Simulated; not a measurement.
# B2FH3N: rigid scan of one bond length in Python

Aim: a rigid scan of one bond length, for B2FH3N, run from a script. SMILES: B[N]BF.

All numbers are computed with an electronic-structure code through its Python package. Level of theory: PBE/def2-SVP.

## (1) Starting point

Bond lengths: B1–N2 1.524 Å, N2–B3 1.524 Å, B3–F4 1.447 Å, B1–H5 1.181 Å, B1–H6 1.183 Å, B3–H7 1.181 Å. Angles: B1–N2–B3 108.5°, N2–B1–H5 118.4°, N2–B1–H6 119.5°, H5–B1–H6 115.9°, N2–B3–F4 119.8°, N2–B3–H7 118.2°, F4–B3–H7 117.4°.

The script holds or builds the structure itself.

## (2) The code

File scan.py:

```python
"""Stretching a bond of B2FH3N, the rest held rigid."""

from dataclasses import dataclass
import logging
import sys

import dft as az
import numpy as np

logging.basicConfig(stream=sys.stdout, format="%(levelname)s:%(name)s:%(message)s")
logger = logging.getLogger("b2fh3n")
logger.setLevel(logging.INFO)


@dataclass
class Settings:
    basis_set: str = "def2-SVP"
    functional: str = "pbe"


opts = Settings()

GEOMETRY = """
B     1.21190   -0.04930   -0.26840
N     0.18540   -0.30200    0.82880
B    -1.19940    0.01470    0.27720
F    -1.49040    1.34400   -0.21370
H     2.32090    0.20630    0.04700
H     1.08230   -0.57590   -1.32020
H    -2.11070   -0.63790    0.64930
"""


def main() -> None:
    molecule = az.Crystal.molecule()
    for line in GEOMETRY.strip().splitlines():
        symbol, *xyz = line.split()
        molecule = molecule.atom(symbol, [float(v) for v in xyz])

    symbols = [site.symbol for site in molecule.cartesian_sites]
    start = np.array([site.position_ang for site in molecule.cartesian_sites])
    axis = (start[6] - start[2]) / np.linalg.norm(start[6] - start[2])
    moving = [6]
    lengths, energies = [1.0, 1.09, 1.18, 1.3, 1.48, 1.77, 2.13, 2.6], []
    for length in lengths:
        xyz = start.copy()
        xyz[moving] += (length - np.linalg.norm(start[6] - start[2])) * axis
        point = az.Crystal.molecule()
        for symbol, xyz in zip(symbols, xyz):
            point = point.atom(symbol, xyz.tolist())
        model = (
            point.calculation()
            .basis(gaussian=opts.basis_set)
            .functional(opts.functional)
            .spin("collinear", total=1)
            .scf(lower_state_search="light")
        )
        r = model.run(threads=1).report
        energies.append(r["free_energy_ev"])
        logger.info(f"r = {length:6.3f} A  E = {energies[-1]:.5f} eV  <S^2> = {abs(r['mean_field']['state']['spin_squared']):.3f}")

    print("energy above the lowest point (eV):", [round(e - min(energies), 3) for e in energies])


if __name__ == "__main__":
    main()
```

## (3) The run

Launch:

```
$ python scan.py
```

What it wrote:

```text
INFO:b2fh3n:r =  1.000 A  E = -5595.83224 eV  <S^2> = 0.755
INFO:b2fh3n:r =  1.090 A  E = -5596.38163 eV  <S^2> = 0.755
INFO:b2fh3n:r =  1.180 A  E = -5596.59033 eV  <S^2> = 0.755
INFO:b2fh3n:r =  1.300 A  E = -5596.53733 eV  <S^2> = 0.755
INFO:b2fh3n:r =  1.480 A  E = -5596.08353 eV  <S^2> = 0.755
INFO:b2fh3n:r =  1.770 A  E = -5595.06332 eV  <S^2> = 0.758
INFO:b2fh3n:r =  2.130 A  E = -5593.94351 eV  <S^2> = 0.807
INFO:b2fh3n:r =  2.600 A  E = -5593.22258 eV  <S^2> = 0.959
energy above the lowest point (eV): [0.758, 0.209, 0.0, 0.053, 0.507, 1.527, 2.647, 3.368]
```

Wall time 23 s (1 thread of Intel Xeon Platinum 8259CL at 2.50GHz (Skylake/Cascade Lake), shared host); peak memory 0.22 GiB.

Lines on the test bed's own set-up are left out of the output.

## (4) What each run gave

One row for each of the 8 runs:

| run | distance (Å) | energy from run 3 (eV) | <S²> | SCF cycles | CPU time (s) |
| --- | --- | --- | --- | --- | --- |
| 1 | 1.00 | 0.7581 | 0.75 | 21 | 2.6 |
| 2 | 1.09 | 0.2087 | 0.75 | 21 | 2.5 |
| 3 | 1.18 | 0.0000 | 0.75 | 21 | 2.5 |
| 4 | 1.30 | 0.0530 | 0.76 | 21 | 2.5 |
| 5 | 1.48 | 0.5068 | 0.76 | 22 | 2.3 |
| 6 | 1.77 | 1.5270 | 0.76 | 29 | 3.1 |
| 7 | 2.13 | 2.6468 | 0.81 | 39 | 3.3 |
| 8 | 2.60 | 3.3677 | 0.96 | 37 | 3.5 |

## (5) What came out

```
                  quantity     value
             runs compared         8
           range of energy  3.368 eV
lowest point, distance (Å)      1.18
```

What this shows: The lowest point, at 1.18, lies inside the range. The ends stand 0.758 and 3.37 eV above it. The distance scanned is the script's pair 2, 6. Notes:
- The rest of the molecule is held rigid at a force-field or estimated start geometry, and the basis set is modest; single-reference methods fail as a bond breaks.
- The species is open-shell (spin multiplicity 2).
